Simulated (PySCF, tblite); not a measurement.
# C7H14BF: geometry, infrared bands and NMR shifts

Wanted: the infrared bands and NMR shifts of C7H14BF (`CC/C(C)=C/[C@H](C)BF`), by calculation.

The runs use tblite 0.8.0 and PySCF 2.14.0, with density-fitted response routines of our own; the level of theory stands in each step. All values are computed, except where a source is named. Atoms count from 0, in the outputs and in this text.

### Step 1. The molecule as given

23 atoms, charge 0, multiplicity 1; geometry from: force field or distance geometry start.

Bonds of the start (Å): C0–C1 1.51, C1–C2 1.53, C2–C3 1.49, C2–C4 1.35, C4–C5 1.51, C5–C6 1.54, C5–B7 1.59, B7–F8 1.45, C0–H9 1.10, C0–H10 1.12, C0–H11 1.11, C1–H12 1.13, C1–H13 1.11, C3–H14 1.10, C3–H15 1.12, C3–H16 1.12, C4–H17 1.09, C5–H18 1.12, C6–H19 1.12, C6–H20 1.11, C6–H21 1.11, B7–H22 1.18.

### Step 2. Geometry optimisation with GFN2-xTB

Job settings and geometry (Å):

```
{"job": {"kind": "relax", "xc": "GFN2-xTB", "basis": "xTB"}, "charge": 0, "multiplicity": 1}
C     -2.773100     0.221200    -0.826800
C     -2.149200     0.404000     0.539900
C     -0.723700    -0.149500     0.571000
C     -0.463900    -1.457100     1.244800
C      0.254400     0.564200    -0.016000
C      1.692600     0.113700    -0.112300
C      2.630900     1.327300    -0.220400
B      1.892800    -0.830900    -1.376400
F      2.351600    -2.197400    -1.207400
H     -2.216300     0.787000    -1.590300
H     -3.826000     0.607200    -0.806400
H     -2.808800    -0.854700    -1.101500
H     -2.780600    -0.119900     1.311200
H     -2.132800     1.476500     0.820500
H      0.000900    -2.168300     0.544100
H     -1.404000    -1.926100     1.636600
H      0.210900    -1.306200     2.125600
H     -0.004800     1.500600    -0.506100
H      1.985700    -0.442900     0.810400
H      2.506300     1.981600     0.677200
H      2.409800     1.924900    -1.127100
H      3.690000     0.995600    -0.245400
H      1.652500    -0.423700    -2.452300
```

On the command line:

```sh
$ OMP_NUM_THREADS=1 python probes_run.py task.json out
```

The driver reads the jobs from task.json and runs them one after another.

The log of the run:

```text
step      E/eV     max force
  0    -764.68228    3.371
  1    -764.98599    1.924
  2    -765.04362    2.096
  3    -765.08918    0.570
  4    -765.10633    0.318
  5    -765.11795    0.251
  6    -765.12150    0.198
  7    -765.12576    0.120
  8    -765.12766    0.114
  9    -765.12877    0.065
 10    -765.12942    0.055
 11    -765.13022    0.068
 12    -765.13101    0.081
 13    -765.13172    0.065
 14    -765.13232    0.057
 15    -765.13301    0.057
 16    -765.13388    0.080
 17    -765.13482    0.081
 18    -765.13574    0.076
 19    -765.13676    0.087
 20    -765.13814    0.101
 21    -765.13997    0.112
 22    -765.14190    0.106
 23    -765.14352    0.093
 24    -765.14493    0.082
 25    -765.14663    0.102
 26    -765.14878    0.130
 27    -765.15071    0.099
 28    -765.15203    0.077
 29    -765.15307    0.089
 30    -765.15440    0.108
 31    -765.15641    0.125
 32    -765.15871    0.140
 33    -765.16055    0.139
 34    -765.16053    0.278
 35    -765.16295    0.068
 36    -765.16389    0.065
 37    -765.16579    0.083
 38    -765.16656    0.097
 39    -765.16771    0.085
 40    -765.16890    0.097
 41    -765.17045    0.085
 42    -765.17148    0.078
 43    -765.17266    0.067
 44    -765.17389    0.065
 45    -765.17500    0.059
 46    -765.17579    0.061
 47    -765.17648    0.059
 48    -765.17729    0.057
 49    -765.17820    0.064
 50    -765.17898    0.059
 51    -765.17955    0.049
 52    -765.18003    0.067
 53    -765.18057    0.062
 54    -765.18118    0.049
 55    -765.18173    0.045
 56    -765.18212    0.049
 57    -765.18272    0.055
 58    -765.18333    0.055
 59    -765.18391    0.052
 60    -765.18442    0.063
 61    -765.18505    0.066
 62    -765.18591    0.067
 63    -765.18700    0.082
 64    -765.18825    0.076
 65    -765.18955    0.100
 66    -765.19089    0.096
 67    -765.19219    0.091
 68    -765.19318    0.099
 69    -765.19415    0.075
 70    -765.19501    0.054
 71    -765.19599    0.058
 72    -765.19668    0.060
 73    -765.19782    0.070
 74    -765.19878    0.066
 75    -765.19966    0.050
 76    -765.20030    0.049
 77    -765.20090    0.064
 78    -765.20155    0.057
 79    -765.20215    0.061
 80    -765.20265    0.046
 81    -765.20304    0.038
 82    -765.20342    0.041
 83    -765.20379    0.042
 84    -765.20416    0.041
 85    -765.20444    0.030
 86    -765.20468    0.033
 87    -765.20490    0.030
 88    -765.20509    0.031
 89    -765.20526    0.032
 90    -765.20546    0.033
 91    -765.20573    0.036
 92    -765.20604    0.035
 93    -765.20633    0.033
 94    -765.20656    0.028
 95    -765.20675    0.032
 96    -765.20694    0.029
 97    -765.20711    0.026
 98    -765.20726    0.028
 99    -765.20740    0.028
100    -765.20752    0.027
101    -765.20761    0.020
102    -765.20767    0.012
103    -765.20771    0.016
104    -765.20775    0.018
105    -765.20779    0.017
106    -765.20783    0.015
107    -765.20789    0.017
108    -765.20800    0.022
109    -765.20815    0.028
110    -765.20835    0.028
111    -765.20856    0.037
112    -765.20874    0.048
113    -765.20894    0.056
114    -765.20920    0.053
115    -765.20948    0.043
116    -765.20977    0.039
117    -765.21004    0.045
118    -765.21028    0.058
119    -765.21064    0.064
120    -765.21112    0.048
121    -765.21151    0.036
122    -765.21169    0.031
123    -765.21189    0.025
124    -765.21205    0.037
125    -765.21226    0.035
126    -765.21240    0.024
127    -765.21247    0.021
128    -765.21252    0.018
129    -765.21258    0.030
130    -765.21266    0.032
131    -765.21274    0.022
132    -765.21284    0.022
133    -765.21296    0.028
134    -765.21310    0.042
135    -765.21325    0.043
136    -765.21336    0.023
137    -765.21343    0.020
138    -765.21347    0.016
139    -765.21351    0.016
140    -765.21358    0.016
141    -765.21364    0.020
142    -765.21369    0.022
143    -765.21376    0.026
144    -765.21383    0.023
145    -765.21389    0.013
146    -765.21394    0.017
147    -765.21398    0.019
148    -765.21401    0.013
149    -765.21403    0.010
150    -765.21405    0.009
```

Step by step: (not every step is listed)

```tsv
step	energy from step 0 (eV)	largest force (eV/Å)
0	0.0000	3.3709
1	-0.3037	1.9242
2	-0.3613	2.0962
3	-0.4069	0.5703
4	-0.4240	0.3175
5	-0.4357	0.2507
6	-0.4392	0.1977
7	-0.4435	0.1198
8	-0.4454	0.1140
21	-0.4577	0.1117
34	-0.4783	0.2782
47	-0.4942	0.0592
60	-0.5021	0.0627
73	-0.5155	0.0701
86	-0.5224	0.0328
99	-0.5251	0.0284
112	-0.5265	0.0484
125	-0.5300	0.0355
138	-0.5312	0.0158
145	-0.5316	0.0130
146	-0.5317	0.0170
147	-0.5317	0.0186
148	-0.5317	0.0135
149	-0.5317	0.0103
150	-0.5318	0.0088
```

Close pairs (by a distance rule), those that changed most:

```tsv
bond	before (Å)	after (Å)	change (Å)
B7–F8	1.451	1.321	-0.130
C3–H15	1.121	1.087	-0.034
C0–H10	1.122	1.088	-0.034
C1–H12	1.126	1.093	-0.033
C3–H16	1.120	1.090	-0.030
C6–H19	1.118	1.089	-0.029
C1–C2	1.530	1.504	-0.025
C5–H18	1.117	1.092	-0.024
```

The final coordinates are the input of the step that follows.

### Step 3. Harmonic vibrations with GFN2-xTB

Job settings and geometry (Å):

```
{"job": {"kind": "ir", "xc": "GFN2-xTB", "basis": "xTB"}, "charge": 0, "multiplicity": 1}
C     -2.903415    -0.202475    -0.631943
C     -2.040497     0.543661     0.387029
C     -0.654816    -0.037752     0.450101
C     -0.530163    -1.385303     1.098676
C      0.385667     0.617532    -0.061650
C      1.820088     0.138226    -0.087212
C      2.788188     1.314912     0.037881
B      1.777698    -0.595908    -1.486042
F      1.457077    -1.876955    -1.531222
H     -2.458795    -0.132793    -1.622055
H     -3.902008     0.226775    -0.668574
H     -2.989181    -1.253520    -0.368005
H     -2.510546     0.476002     1.371735
H     -1.988429     1.597836     0.108497
H     -0.212894    -2.133149     0.374061
H     -1.478536    -1.698023     1.527593
H      0.213492    -1.360569     1.895058
H      0.227348     1.579970    -0.529800
H      1.981683    -0.549986     0.745578
H      2.631072     1.840907     0.977916
H      2.646046     2.017433    -0.780015
H      3.816568     0.962053     0.008146
H      1.919601    -0.061890    -2.522750
```

The log of the run:

```text
mode    cm-1     km/mol
  1      49.6      0.22
  2      56.9      0.14
  3      65.4      0.38
  4     117.8      1.23
  5     131.8      3.80
  6     171.2      7.33
  7     185.2      5.57
  8     204.0      0.32
  9     218.5      0.46
 10     247.4      0.22
 11     297.0      5.58
 12     354.6     15.24
 13     401.9      1.92
 14     460.4      5.38
 15     493.6      0.30
 16     553.9      2.06
 17     727.3    101.42
 18     823.9      7.03
 19     829.0      5.76
 20     848.6     17.75
 21     882.0     15.24
 22     946.3     28.54
 23    1010.6      4.33
 24    1023.0      1.63
 25    1040.1     24.94
 26    1042.5     19.90
 27    1061.0      0.86
 28    1082.4      8.00
 29    1087.1      2.30
 30    1103.5     10.22
 31    1139.8     20.78
 32    1166.8     23.30
 33    1219.3     28.42
 34    1238.9      0.26
 35    1252.4    195.65
 36    1308.7     67.37
 37    1321.7      1.40
 38    1351.5     32.81
 39    1403.6      8.57
 40    1409.2      0.67
 41    1410.9      1.13
 42    1483.5      3.22
 43    1484.8      2.11
 44    1493.5      1.19
 45    1500.9      2.44
 46    1503.7      3.26
 47    1504.9      3.25
 48    1506.2      1.98
 49    1699.0     12.86
 50    2606.1    140.05
 51    2957.9     37.82
 52    2964.5     28.27
 53    2984.5     33.46
 54    2999.7     21.33
 55    3019.8     37.82
 56    3025.5      4.07
 57    3032.2     39.14
 58    3032.9     63.41
 59    3037.3     29.91
 60    3038.0     33.73
 61    3043.5     13.62
 62    3045.9     43.00
 63    3056.7     68.65
```

Which atoms move in the most intense modes:

```tsv
cm⁻¹	km/mol	atoms
727	101.4	H22 56 %, B7 37 %
1252	195.7	B7 32 %, H18 31 %, F8 10 %
1309	67.4	H18 22 %, H17 17 %, C5 15 %, B7 14 %
2606	140.1	H22 92 %
3032	39.1	H21 54 %, H20 35 %
3033	63.4	H10 83 %
3046	43.0	H15 71 %, H11 19 %
3057	68.7	H17 90 %
```

### Step 4. NMR shieldings: PBE0/pcSseg-1

Same as in step 3 but for these lines:

```diff
@@ -1,2 +1,2 @@
-{"job": {"kind": "ir", "xc": "GFN2-xTB", "basis": "xTB"}, "charge": 0, "multiplicity": 1}
+{"job": {"kind": "nmr", "xc": "PBE0", "basis": "pcSseg-1"}, "charge": 0, "multiplicity": 1}
 C     -2.903415    -0.202475    -0.631943
```

Method: GIAO PBE0/pcSseg-1 NMR shielding, non-relativistic, gas phase.

The log of the run:

```text
coarse grid: 18456 points
cycle   1  E = -399.2496591686  dE =  8.290e-01  |g| = 5.944e-01  |ddm| = 4.090e+00
cycle   2  E = -399.2222681459  dE =  2.739e-02  |g| = 7.504e-01  |ddm| = 1.060e+00
cycle   3  E = -399.3275537894  dE = -1.053e-01  |g| = 8.212e-02  |ddm| = 5.871e-01
cycle   4  E = -399.3285565625  dE = -1.003e-03  |g| = 3.499e-02  |ddm| = 7.910e-02
cycle   5  E = -399.3287949707  dE = -2.384e-04  |g| = 8.527e-03  |ddm| = 3.322e-02
cycle   6  E = -399.3288081601  dE = -1.319e-05  |g| = 4.490e-03  |ddm| = 1.092e-02
cycle   7  E = -399.3288131256  dE = -4.966e-06  |g| = 5.223e-04  |ddm| = 4.209e-03
final grid: 176480 points
cycle   8  E = -399.3879148256  dE = -8.778e-05  |g| = 9.982e-03  |ddm| = 4.672e-02
cycle   9  E = -399.3879088898  dE =  5.936e-06  |g| = 1.107e-02  |ddm| = 2.001e-02
cycle  10  E = -399.3879410704  dE = -3.218e-05  |g| = 8.610e-04  |ddm| = 1.072e-02
cycle  11  E = -399.3879412035  dE = -1.331e-07  |g| = 4.713e-04  |ddm| = 1.249e-03
cycle  12  E = -399.3879412562  dE = -5.269e-08  |g| = 1.025e-04  |ddm| = 4.649e-04
cycle  13  E = -399.3879412585  dE = -2.309e-09  |g| = 3.471e-05  |ddm| = 1.225e-04
cycle  14  E = -399.3879412588  dE = -2.340e-10  |g| = 7.581e-06  |ddm| = 3.003e-05
converged SCF energy = -399.3879412588

GIAO shielding tensors (ppm)
atom      isotropic    diamagn.    paramagn.     s11        s22        s33       span
  0 C      169.023     247.673     -78.650    152.243    168.917    185.909     33.665
  1 C      145.599     248.111    -102.512    127.437    138.617    170.742     43.305
  2 C       29.440     263.478    -234.038    -89.018     21.760    155.578    244.596
  3 C      166.896     250.061     -83.165    154.964    163.001    182.725     27.761
  4 C       62.258     261.296    -199.038    -34.640     94.573    126.840    161.480
  5 C      152.160     253.677    -101.517    130.562    157.060    168.856     38.294
  6 C      169.848     244.521     -74.673    158.155    164.150    187.238     29.082
  7 B       53.488     191.378    -137.890      7.266     68.611     84.588     77.321
  8 F      212.108     469.652    -257.543     46.393    117.844    472.088    425.696
  9 H       31.028      31.170      -0.142     27.003     30.064     36.018      9.015
 10 H       30.517      27.929       2.588     26.253     27.218     38.079     11.826
 11 H       30.425      30.523      -0.097     26.173     30.183     34.921      8.748
 12 H       29.641      31.681      -2.040     26.268     28.210     34.444      8.176
 13 H       29.497      33.089      -3.592     25.266     29.521     33.703      8.437
 14 H       29.544      32.183      -2.639     24.908     28.907     34.818      9.910
 15 H       30.141      31.817      -1.676     25.660     29.971     34.793      9.133
 16 H       29.668      32.031      -2.363     25.322     28.727     34.955      9.633
 17 H       26.790      38.062     -11.271     23.808     25.781     30.782      6.974
 18 H       29.691      35.195      -5.504     25.332     31.122     32.619      7.286
 19 H       30.549      29.581       0.968     26.245     28.803     36.598     10.353
 20 H       30.495      29.912       0.583     26.672     28.679     36.135      9.463
 21 H       30.506      27.729       2.777     25.731     27.870     37.916     12.184
 22 H       26.781      30.675      -3.893     25.057     25.593     29.693      4.636
```

Run time: 51 s. Hardware: 1 thread of Arm Neoverse V1, shared host; peak memory 1.1 GiB.

The references, computed at this level on geometries of the same kind, shield at (ppm): ¹H TMS 31.72, ¹³C TMS 186.9, ¹⁹F CFCl3 170.9, ¹¹B BF3·OEt2 100.1. Their shielding less the atom's gives the shift. The references are single molecules in the gas phase, so shifts against H2O, NH3, PH3, H3PO4 or CFCl3 are not on the usual liquid scales and can be off by tens of ppm. Atoms listed in one row are averaged.

```tsv
atoms	environment	σ (ppm)	δ (ppm)	δ scaled to CDCl3
C2	fully substituted alkene carbon	29.4	157.5	151.8
C4	alkene CH	62.3	124.7	119.8
C1	allylic sp3 CH2	145.6	41.3	38.4
C5	allylic sp3 CH bonded to B	152.2	34.8	32.0
C3	allylic methyl carbon	166.9	20.0	17.6
C0	methyl carbon	169.0	17.9	15.6
C6	methyl carbon	169.8	17.1	14.8
H22	hydrogen on a boron bonded to C, F	26.78	4.94	–
H17	hydrogen on an alkene CH	26.79	4.93	4.75
H13	hydrogen on an allylic sp3 CH2	29.50	2.22	2.20
H12	hydrogen on an allylic sp3 CH2	29.64	2.08	2.06
H18	hydrogen on an allylic sp3 CH bonded to B	29.69	2.03	2.02
H14, H15, H16	hydrogen on an allylic methyl carbon	29.78	1.93	1.93
H19, H20, H21	hydrogen on a methyl carbon	30.52	1.20	1.24
H9, H10, H11	hydrogen on a methyl carbon	30.66	1.06	1.10
B7	boron bonded to C, F, H	53.5	46.6	–
F8	fluorine bonded to B	212.1	-41.2	–
```

The scaled column applies a straight-line fit of computed shieldings to shifts measured in CDCl3, and one for carbons that bear F (root-mean-square error 0.16 ppm for H, 1.9 ppm for C).

The run also stored atomic charges by several schemes (e):

```tsv
atoms	Mulliken	IAO	Hirshfeld	ESP fit
C0	-0.27	-0.41	-0.12	-0.13
C1	-0.15	-0.25	-0.07	-0.04
C2	-0.36	0.03	0.02	0.28
C3	-0.17	-0.43	-0.12	-0.66
C4	-0.13	-0.17	-0.05	-0.53
C5	-0.43	-0.27	-0.10	0.18
C6	-0.20	-0.41	-0.12	-0.54
B7	0.56	0.40	0.22	0.41
F8	-0.29	-0.31	-0.13	-0.27
```

Mayer bond orders: C0–C1 1.04, C1–C2 1.07, C2–C3 1.06, C2–C4 1.82, C4–C5 0.98, C5–C6 1.04, C5–B7 0.92, B7–F8 1.12.

### Step 5. Outcome

```
                                                              quantity                                               value
                             strongest single infrared mode (GFN2-xTB)                               1252 cm⁻¹, 196 km/mol
                                          zero-point energy (GFN2-xTB)                                      122.6 kcal/mol
                                ¹³C shifts against TMS (PBE0/pcSseg-1)      157.5, 124.7, 41.3, 34.8, 20.0, 17.9, 17.1 ppm
¹H shifts against TMS (PBE0/pcSseg-1, means over atoms taken as alike)  4.94, 4.93, 2.22, 2.08, 2.03, 1.93, 1.20, 1.06 ppm
                           ¹¹B shifts against BF3·OEt2 (PBE0/pcSseg-1)                                            46.6 ppm
                              ¹⁹F shifts against CFCl3 (PBE0/pcSseg-1)                                           -41.2 ppm
```

**Reading.** Over 150 steps the energy fell by 0.532 eV; of the close pairs, B7–F8 changed most, 1.451 to 1.321 Å. No mode is imaginary among the 63: a minimum at this level. The strongest single mode, at 1252 cm⁻¹, is carried by B7, H18, F8. Unscaled tight-binding wavenumbers are off by several per cent, some by more. Its intensities can rank the bands wrongly. At PBE0/pcSseg-1: The largest span, 426 ppm, is at F8, where the paramagnetic term is -258 ppm.
